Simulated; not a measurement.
**Monolayer W2CS2 (M2XT2-fcc type, a generated structure): simulated STM**

The task: relax monolayer W2CS2 (M2XT2-fcc type, a generated structure) and compute the vacuum tail of its states by energy, as an STM tip samples it.

Method: DFT PBE+D3(BJ), scalar-relativistic, plane waves, PAW.

### Step 1. The structure to begin with

The structure is trigonal, space group P-3m1 (No. 164). The conventional cell has a = 3.150 Å, b = 3.150 Å, c = 23.088 Å, α = 90.00°, β = 90.00°, γ = 120.00°. W (site symmetry 3m) has 3 C at 2.22 Å and 3 S at 2.54 Å as nearest neighbours. C (site symmetry -3m) has 6 W at 2.22 Å as nearest neighbours. Around S (site symmetry 3m) lie 3 W at 2.54 Å.

As a file:

```
W C S
1.0
     3.14956    0.00000    0.00000
    -1.57478    2.72760    0.00000
     0.00000    0.00000   23.08803
W C S
2 1 2
Direct
  0.33333 0.66667 0.55501
  0.66667 0.33333 0.44499
  0.00000 0.00000 0.50000
  0.66667 0.33333 0.63184
  0.33333 0.66667 0.36816
```

Free-standing sheet.

### Step 2. Relaxing the sheet and its cell in the plane

input.yaml

```yaml
crystal:
  lattice:
    - [3.14956, 0.0, 0.0]
    - [-1.57478, 2.72759897, 0.0]
    - [0.0, 0.0, 23.0880266113]
  atoms:
    - { symbol: W, position: [0.33333333, 0.66666667, 0.5550076807] }
    - { symbol: W, position: [0.66666667, 0.33333333, 0.4449923193] }
    - { symbol: C, position: [0.0, 0.0, 0.5] }
    - { symbol: S, position: [0.66666667, 0.33333333, 0.6318438062] }
    - { symbol: S, position: [0.33333333, 0.66666667, 0.3681561938] }
basis:
  ecutwfc: 420.0
  fft_grid_basis: typed
kpoints:
  mp_grid: { grid: [12, 12, 1] }
hamiltonian:
  xc: pbe
  dispersion: d3bj
  pseudopotentials: { kind: paw }
scf:
  occupations: { method: gaussian, width: 0.05 }
output:
  forces: true
  eigenvalues: true
  stress: true
efield:
  axis: 3
  dipole_correction: true
  ramp_width: 0.04
relax:
  adjacent_minimum: "off"
  f_tol: 0.02
  max_steps: 60
  cell: { fix: [c, alpha, beta], stress_tol: 0.05 }
```

Command:

```bash
$ dft run input.yaml --threads 1 --pin off --max-ram 2211MiB --backend cpu --events-out ev --progress --plain --runs-dir out
```

What it wrote:

```text
Warning: RAYON_NUM_THREADS=1 ignored (pool sized by the plan → 1); use --threads N
Engine: dft, aarch64-unknown-linux-gnu
Pseudopotentials: kind: paw
Pseudopotential: W, paw, valence charge 14, recommended cutoff 420 eV (normal), W.paw
Pseudopotential: C, paw, valence charge 4, recommended cutoff 420 eV (normal), C.paw
Pseudopotential: S, paw, valence charge 6, recommended cutoff 420 eV (normal), S.paw
Functional definition: PBE
  parameter kappa = 0.804
  parameter beta = 0.06672455060314922
  exchange = pbe_x(kappa = kappa, mu = beta*pi^2/3)
  correlation = pbe_c(beta = beta)
Crystal: 5 atoms, lattice volume = 198.343 Å³
Basis set: ecut = 420 eV, 3845 PW (Γ), exchange–correlation on 48×48×320 points (8 copies of the dense FFT grid, shifted against one another)
Bands: 27, of which v1, the nominal top of the filled ones, is band 22 counted from 1 (21 counted from 0)
Symmetry: 6 space group operations
k-points: 19 of 144 (time reversal used)
Non-local potential: W, projectors of the file, l = 0: 3, l = 1: 2, l = 2: 2, l = 3: 1
Non-local potential: C, projectors of the file, l = 0: 2, l = 1: 2, l = 2: 1
Non-local potential: S, projectors of the file, l = 0: 2, l = 1: 2, l = 2: 2
PAW form: soft (Blöchl's): semilocal exchange-correlation on the pseudo side does not see the compensation charge
PAW one-centre angular grid: W, 590 points (default); XC on 64 Gauss nodes
PAW one-centre angular grid: C, 110 points (default); XC on 64 Gauss nodes
PAW one-centre angular grid: S, 110 points (default); XC on 64 Gauss nodes
Initial density: superposition of atomic densities (neutral atoms: chi_scale 0, normalization atom), corrected by the library's trained network
Initial wavefunctions: pseudopotential atomic-orbital guess
Functional: x = pbe(κ = 0.804, μ = 0.2195149727645171), c = pbe(β = 0.06672455060314922)
SCF iter   1: F=—  HF=-22827.131598 eV  |F-HF|=—  |Δ(HF+E_count)|=         —  Δρ=3.73e-3  dr2=6.90e-2  ethr=1.77e-3  p=0.000 e·Å  D=1.39e-14 V/Å  ΔV_dip=-0.00 eV  dr2_dipole=2.61e-7  V_vac-E_F(+/−)=4.99/4.99 eV  ⟨swp⟩=8.8  Hψ=3038  notcnv=0
efield: sawtooth ramp at fractional position 0.9800 (placed from the atoms, in the widest stretch of the axis that holds none; the zero of the levels goes with the place), width 0.0400; the density the first Hamiltonian is built on has a dipole p = 0.000 e·Å; the dipole correction subtracts the counter field D = 1.39e-14 V/Å, which shifts the + side's vacuum level by -0.00 eV against the − side's; the planar-averaged density in the ramp window peaks in size at 1.9e-5 e/Å³
preconditioner: auto → LDOS  [insulator: Δε(μ)=0.097 eV  Ē_g=7.446 eV  σ=0.050 eV  W_gap=0.64  n_scr=14 (ndim 8)  ℏωp=14.0 eV  f_vac=0.589  D(μ)=2.63/eV (n_scr^D=10)  ε∞_Penn≈4.5  β→1.0]
SCF iter   2: F=—  HF=-22827.130534 eV  |F-HF|=—  |Δ(HF+E_count)|=   1.06e-3  Δρ=2.28e-3  dr2=3.01e-2  ethr=1.57e-4  p=-0.000 e·Å  D=-3.71e-5 V/Å  ΔV_dip=0.00 eV  dr2_dipole=7.11e-7  V_vac-E_F(+/−)=4.93/4.93 eV  ⟨swp⟩=3.0  Hψ=1088  notcnv=0  defer=9
SCF iter   3: F=—  HF=-22827.126660 eV  |F-HF|=—  |Δ(HF+E_count)|=   3.87e-3  Δρ=3.06e-4  dr2=3.02e-4  ethr=6.83e-5  p=-0.000 e·Å  D=-5.23e-6 V/Å  ΔV_dip=0.00 eV  dr2_dipole=3.44e-9  V_vac-E_F(+/−)=4.93/4.93 eV  ⟨swp⟩=2.8  Hψ=913  notcnv=0  defer=9
SCF iter   4: F=—  HF=-22827.126708 eV  |F-HF|=—  |Δ(HF+E_count)|=   4.80e-5  Δρ=8.32e-5  dr2=1.99e-5  ethr=6.86e-7  p=-0.000 e·Å  D=-5.93e-8 V/Å  ΔV_dip=0.00 eV  dr2_dipole=3.63e-10  V_vac-E_F(+/−)=4.92/4.92 eV  ⟨swp⟩=3.3  Hψ=1075  notcnv=0  defer=9
SCF iter   5: F=—  HF=-22827.126682 eV  |F-HF|=—  |Δ(HF+E_count)|=   2.62e-5  Δρ=2.18e-5  dr2=1.18e-6  ethr=4.52e-8  p=0.000 e·Å  D=2.05e-7 V/Å  ΔV_dip=-0.00 eV  dr2_dipole=4.35e-11  V_vac-E_F(+/−)=4.92/4.92 eV  ⟨swp⟩=2.2  Hψ=813  notcnv=0  defer=9
iter 6 did not close the SCF: its close was put off until two iterations running show no level that it waits for move by more than its bar (scf_convergence_deferred on its scf_iter line)
SCF iter   6: F=-22827.126683 eV  HF=-22827.126683 eV  |F-HF|=1.23e-7  |Δ(HF+E_count)|=   1.08e-6  Δρ=6.47e-6  dr2=8.03e-8  ethr=2.27e-10  p=-0.000 e·Å  D=-1.09e-7 V/Å  ΔV_dip=0.00 eV  dr2_dipole=4.18e-12  V_vac-E_F(+/−)=4.92/4.92 eV  ⟨swp⟩=11.4  Hψ=2964  notcnv=0
iter 7 did not close the SCF: its close was put off until two iterations running show no level that it waits for move by more than its bar (scf_convergence_deferred on its scf_iter line)
SCF iter   7: F=-22827.126683 eV  HF=-22827.126683 eV  |F-HF|=2.43e-8  |Δ(HF+E_count)|=   1.29e-7  Δρ=1.82e-6  dr2=5.66e-9  ethr=1.82e-10  p=0.000 e·Å  D=2.70e-8 V/Å  ΔV_dip=-0.00 eV  dr2_dipole=2.17e-13  V_vac-E_F(+/−)=4.92/4.92 eV  ⟨swp⟩=3.3  Hψ=2149  notcnv=0
SCF iter   8: F=-22827.126683 eV  HF=-22827.126683 eV  |F-HF|=6.02e-9  |Δ(HF+E_count)|=   2.04e-8  Δρ=4.62e-7  dr2=2.10e-10  ethr=1.29e-11  p=-0.000 e·Å  D=-2.25e-10 V/Å  ΔV_dip=0.00 eV  dr2_dipole=4.80e-19  V_vac-E_F(+/−)=4.92/4.92 eV  ⟨swp⟩=2.4  Hψ=1730  notcnv=0
SCF 1 converged in 8 iterations: F = -22827.126683 eV  dr2 = 2.10e-10
relax step   1: F+E_penalty+E_count = -22827.12668311 eV  Δ(F+E_penalty+E_count) = +0.000e0 eV  max|allowed force component| = 1.968e0 eV/Å  Δτ_max = 0.0000 Å  P = -5.811 GPa  Ω = 198.343 Å³  fix = [c, alpha, beta]  reactions: c -9.362 GPa  (8 SCF iters, dr2 threshold 1.00e-7 eV, accepted)
[... from here on, the SCF cycles and remarks between the steps are left out ...]
relax step   2: F+E_penalty+E_count = -22827.56524843 eV  Δ(F+E_penalty+E_count) = -4.386e-1 eV  max|allowed force component| = 9.704e-1 eV/Å  Δτ_max = 0.1947 Å  P = +0.554 GPa  Ω = 194.964 Å³  energy of the carried Pulay correction = +8.613e-4 eV  fix = [c, alpha, beta]  reactions: c -0.891 GPa  (7 SCF iters, dr2 threshold 5.00e-7 eV, accepted)
relax step   3: F+E_penalty+E_count = -22827.86665753 eV  Δ(F+E_penalty+E_count) = -3.014e-1 eV  max|allowed force component| = 9.847e-1 eV/Å  Δτ_max = 0.1374 Å  P = +0.567 GPa  Ω = 206.046 Å³  energy of the carried Pulay correction = -1.909e-3 eV  fix = [c, alpha, beta]  reactions: c +0.102 GPa  (6 SCF iters, dr2 threshold 5.00e-7 eV, accepted)
relax step   4: F+E_penalty+E_count = -22827.45725016 eV  Δ(F+E_penalty+E_count) = +4.094e-1 eV  max|allowed force component| = 3.195e0 eV/Å  Δτ_max = 0.1934 Å  P = +1.882 GPa  Ω = 222.951 Å³  energy of the carried Pulay correction = -5.856e-3 eV  fix = [c, alpha, beta]  (9 SCF iters, dr2 threshold 5.00e-7 eV, rejected (line search))
relax step   5: F+E_penalty+E_count = -22827.89618174 eV  Δ(F+E_penalty+E_count) = -2.952e-2 eV  max|allowed force component| = 1.312e-1 eV/Å  Δτ_max = 0.0393 Å  P = -0.430 GPa  Ω = 211.082 Å³  energy of the carried Pulay correction = -3.119e-3 eV  fix = [c, alpha, beta]  reactions: c -0.337 GPa  (9 SCF iters, accepted)
relax step   6: F+E_penalty+E_count = -22827.89917887 eV  Δ(F+E_penalty+E_count) = -2.997e-3 eV  max|allowed force component| = 1.067e-2 eV/Å  Δτ_max = 0.0049 Å  P = -0.013 GPa  Ω = 209.692 Å³  energy of the carried Pulay correction = -2.788e-3 eV  fix = [c, alpha, beta]  reactions: c -0.003 GPa  (4 SCF iters, dr2 threshold 5.00e-7 eV, accepted)
relax step   7: F+E_penalty+E_count = -22827.90300454 eV  Δ(F+E_penalty+E_count) = -3.826e-3 eV  max|allowed force component| = 1.067e-2 eV/Å  Δτ_max = 0.0000 Å  P = +0.006 GPa  Ω = 209.692 Å³  fix = [c, alpha, beta]  reactions: c +0.005 GPa  stress off target by 5.85e-3 GPa on what of the cell is left free  SCF on the basis re-selected at this cell (its energy is not comparable with the rows above)  (6 SCF iters)
basis re-selected at this cell: Δ(F+E_penalty+E_count) = -3.826e-3 eV, ΔP = +0.018 GPa vs the last step (what re-selecting the basis moved, of the pressure what is left beyond the Pulay correction that the steps carried, after the strain that the cell walked since its last selection, with what the two solves' SCF thresholds leave and, on support functions, any second-order correction that the steps lacked; it is no measure of the basis error at this ecutwfc). This SCF's stress stands 5.85e-3 GPa from its target on what of the cell is left free (relax.cell.stress_tol is 5.00e-2 GPa) and its largest allowed force component is 1.07e-2 eV/Å (relax.f_tol is 2.00e-2 eV/Å): within both
SCF converged after 6 iterations
Free energy (F): -22827.903005 eV
Harris-Foulkes:  -22827.903005 eV  (|F-HF|=4.22e-10)
Internal energy: -22827.899190 eV  (E = F + TS)
E sigma→0 (E₀):  -22827.901097 eV
Entropy (-TS):   -0.003815 eV (-0.763 meV/atom)
Fermi energy:    2.036179 eV
Dipole field:    D = 0.000000 V/Å  (p = 0.000000 e·Å, saw-weighted, corrected)
Work function:   Φ+ = 4.9574 eV   Φ− = 4.9574 eV
Levels:          The Fermi level and band energies are counted from a zero that moves with the ramp; work functions are not
--- Per-component energies (eV) ---
  E_band       = -864.567010
  E_kinetic    = 1207.806037
  E_local      = -42777.434362  (includes V_loc(G=0)·N_el)
  E_nonlocal   = 83.955513
  E_hartree    = 20800.911769
  E_xc         = -777.901052
  E_vxc        = -714.348160  (∫ρ·V_xc dr)
  E_paw        = -18424.481733  (= ΣΔE_a)
  E_vpaw       = -266.369456  (= ΣTr[D̂ρ^β])
  E_aug_tail   = -0.000118  (compensation charges beyond the density's cutoff)
  E_efield     = 0.000000  (sawtooth field / dipole correction)
  E_vefield    = -0.000000  (∫n·V_field dr)
  E_ewald      = 17060.984573
  E_disp       = -1.739818  (pairwise vdW)
  E_smearing   = -0.003815  (= −TS)
  E_closure    = -0.000000  (closes the sum)
  Σ components = -22827.903005   (vs F -22827.903005, Δ=0.00e0)
--- Forces (eV/Å), atoms counted from 1 ---
  atom   1  W      0.00000000     0.00000000     0.01067322
  atom   2  W     -0.00000000    -0.00000000    -0.01067344
  atom   3  C      0.00000000     0.00000000     0.00000012
  atom   4  S      0.00000000    -0.00000000    -0.00131166
  atom   5  S     -0.00000000     0.00000000     0.00131164
  max |Σ_I F_I| component: 1.18e-7 eV/Å
--- Stress (GPa, compression-positive) ---
        0.005853       0.000000       0.000000
        0.000000       0.005853      -0.000000
        0.000000      -0.000000       0.005248
  P = ⅓ Tr σ = 0.0057 GPa (0.057 kbar)
--- Band table (eV; the first three rows and the last of 19) ---
  k-point 0: bands = ["-73.2614", "-73.2030", "-37.8163", "-37.4534", "-37.4534", "-37.3331", "-37.3331", "-37.2766", "-13.5409", "-12.5453", "-10.7883", "-6.3855", "-4.6936", "-4.6936", "-2.3367", "-1.1645", "-1.1645", "-0.8314", "-0.5741", "-0.5741", "0.8188", "1.3092", "1.3092", "2.6414", "2.6414", "3.0774", "4.1252"]
[... 3 lines left out ...]
--- Relaxed structure (6 steps of the walk, 5 accepted, 1 SCFs on fresh bases) ---
  F+E_penalty+E_count = -22827.90300454 eV   max|allowed force component| = 1.067e-2 eV/Å   (the final SCF, on the basis selected at the relaxed cell)
  cell:  # Å, volume = 209.6916 Å³
    - [3.2384100360226507, -5.547321803273462e-33, 8.371889165709665e-83]
    - [-1.6192050180113253, 2.8045453590660943, -7.008760091528841e-83]
    - [6.137060410695345e-82, -2.389399625494632e-82, 23.0880266113]
  atoms:
    - { symbol: W, position: [0.3333333333333333, 0.6666666666666666, 0.5464117692075297] }
    - { symbol: W, position: [0.6666666666666666, 0.3333333333333333, 0.4535882313178052] }
    - { symbol: C, position: [-3.6447454423664493e-25, 9.380639003667815e-32, 0.4999999993282442] }
    - { symbol: S, position: [0.6666666666666666, 0.3333333333333333, 0.6167193246953689] }
    - { symbol: S, position: [0.3333333333333333, 0.6666666666666666, 0.38328067545105216] }
```

It took 2.5 min on 1 thread of Arm Neoverse N1, shared host; peak memory 0.44 GiB.

Step by step:

| step | E - E(step 1) (eV/cell) | largest force component (eV/Å) |
| --- | --- | --- |
| 1 | 0.0000 | 1.9677 |
| 2 | -0.4386 | 0.9704 |
| 3 | -0.7400 | 0.9847 |
| 4 | -0.3306 | 3.1946 |
| 5 | -0.7695 | 0.1312 |
| 6 | -0.7725 | 0.0107 |
| 7 | -0.7763 | 0.0107 |

Step 1 is the start. Step 7 repeats the geometry before it on a plane-wave basis chosen anew for that cell, so its energy need not be comparable with the rows above. Step 4 was tried and not accepted.


|  | before | after | change |
| --- | --- | --- | --- |
| a (Å) | 3.150 | 3.238 | +2.8 % |
| b (Å) | 3.150 | 3.238 | +2.8 % |
| γ (°) | 120.00 | 120.00 | -0.0 % |
| thickness between outer atoms (Å) | 6.088 | 5.390 | -11.5 % |

A dipole layer in the vacuum cancels the field that periodic copies would set up if the slab's two faces differ.

This gives work function 4.96 eV.

### Step 3. The cell for the images

Clean surface before relaxation. Layers, bottom to top:

| plane | atoms per cell | height over the lowest (Å) |
| --- | --- | --- |
| 1 | S | 0.00 |
| 2 | W | 1.62 |
| 3 | C | 2.69 |
| 4 | W | 3.77 |
| 5 | S | 5.39 |

(Part 1 of 3 ends here.)
